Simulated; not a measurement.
# CuSi8C8: the cost of one run

Computed with an electronic-structure code (DFT PBE+D3(BJ), scalar-relativistic, plane waves, PAW, unless a step's input says otherwise).

3 further runs of the same task are left out: 3 set aside as unsound or not needed. Runs told in other sessions of the task aren't counted.

## 1. The structure to begin with

It takes space group Pm (No. 6, monoclinic). Conventional cell: a = 5.038 Å, b = 6.140 Å, c = 20.569 Å, α = 90.00°, β = 90.00°, γ = 90.00°. Si (site symmetry 1) is surrounded by 3 C at 1.88 to 1.89 Å. Around C (site symmetry 1) lie 3 Si at 1.88 to 1.89 Å. Si (site symmetry m) is surrounded by 4 C at 1.88 to 1.97 Å. C (site symmetry m) has 4 Si at 1.88 to 1.97 Å in its first shell of neighbours. Around Si (site symmetry m) lie 4 C at 1.82 to 1.97 Å. Only part of the 13 independent sites is listed.

Structure file:

```
CELL_PARAMETERS angstrom
6.13991 0.00000 0.00000
0.00000 5.03818 0.00000
0.00000 0.00000 20.56897
ATOMIC_POSITIONS crystal
Si 0.00000 0.99540 0.19447
Si 0.50000 0.99540 0.19447
C 0.00000 0.61960 0.19447
C 0.50000 0.61960 0.19447
Si 0.25000 0.49540 0.23755
Si 0.75000 0.49540 0.23755
C 0.25000 0.11960 0.23755
C 0.75000 0.11960 0.23755
Si 0.25000 0.99386 0.32802
Si 0.75000 0.99386 0.32802
C 0.25000 0.62467 0.32816
C 0.75000 0.62467 0.32816
Si 0.00000 0.46487 0.35476
Si 0.50000 0.46487 0.35476
C 0.00000 0.12238 0.36312
C 0.50000 0.12238 0.36312
Cu 0.25000 0.12238 0.49925
```

This is the geometry of the first run shown, built on a cell relaxed beforehand with the same method.

## 2. What is varied

Atoms count from 1 in the order of the input.

Cu is moved over the surface cell at a fixed height above a rigid substrate; the origin of the map has the adsorbate above C15; the height is held at 2.80 Å.

The axes are (1) position of Cu17 along the first surface vector, from above C15: 6 values from 0.000 to 0.833, periodic; (2) position of Cu17 along the second surface vector, from above C15: 6 values from 0.000 to 0.833, periodic.

Nothing else is relaxed. Points are written as (first, second).

The two vectors of the plane (Å): (3.070, 0.000, 0.000); (0.000, 5.038, 0.000).

## 3. Point (3/6, 0/6) of the map's two axes

A dipole layer in the vacuum cancels the field that periodic copies would set up if the slab's two faces differ.

Input file input.yaml:

```yaml
crystal:
  lattice:
    - [6.1399130002, 0.0, 0.0]
    - [0.0, 5.038179463, 0.0]
    - [0.0, 0.0, 20.5689664841]
  atoms:
    - { symbol: Si, position: [0.0, 0.99540062, 0.1944677193] }
    - { symbol: Si, position: [0.5, 0.99540062, 0.1944677193] }
    - { symbol: C, position: [0.0, 0.61959938, 0.1944677193] }
    - { symbol: C, position: [0.5, 0.61959938, 0.1944677193] }
    - { symbol: Si, position: [0.25, 0.49540062, 0.2375530199] }
    - { symbol: Si, position: [0.75, 0.49540062, 0.2375530199] }
    - { symbol: C, position: [0.25, 0.11959938, 0.2375530199] }
    - { symbol: C, position: [0.75, 0.11959938, 0.2375530199] }
    - { symbol: Si, position: [0.25, 0.993864122, 0.3280224332] }
    - { symbol: Si, position: [0.75, 0.993864122, 0.3280224332] }
    - { symbol: C, position: [0.25, 0.6246697045, 0.3281616961] }
    - { symbol: C, position: [0.75, 0.6246697045, 0.3281616961] }
    - { symbol: Si, position: [0.0, 0.4648708404, 0.3547612937] }
    - { symbol: Si, position: [0.5, 0.4648708404, 0.3547612937] }
    - { symbol: C, position: [0.0, 0.1223800478, 0.3631182194] }
    - { symbol: C, position: [0.5, 0.1223800478, 0.3631182194] }
    - { symbol: Cu, position: [0.25, 0.1223800478, 0.4992456229], spin: 1.0 }
basis:
  ecutwfc: 420
kpoints:
  mp_grid: { grid: [5, 5, 1] }
hamiltonian:
  xc: pbe
  pseudopotentials: { kind: paw, paw: { folder: soft_1 } }
  dispersion: d3bj
scf:
  occupations: { method: gaussian, width: 0.05 }
output:
  forces: true
  eigenvalues: true
  populations: true
magnetization:
  spin_polarized: true
efield:
  axis: 3
  dipole_correction: true
  ramp_width: 0.04
```

The run is started by

```bash
> dft run input.yaml --threads 4 --pin off --max-ram 12288MiB --backend cpu --events-out ev --progress --plain --runs-dir out
```

What time and memory should one allow on 4 threads of Arm Neoverse V1, shared host?

About 58 s, with a peak of 1.4 GiB.
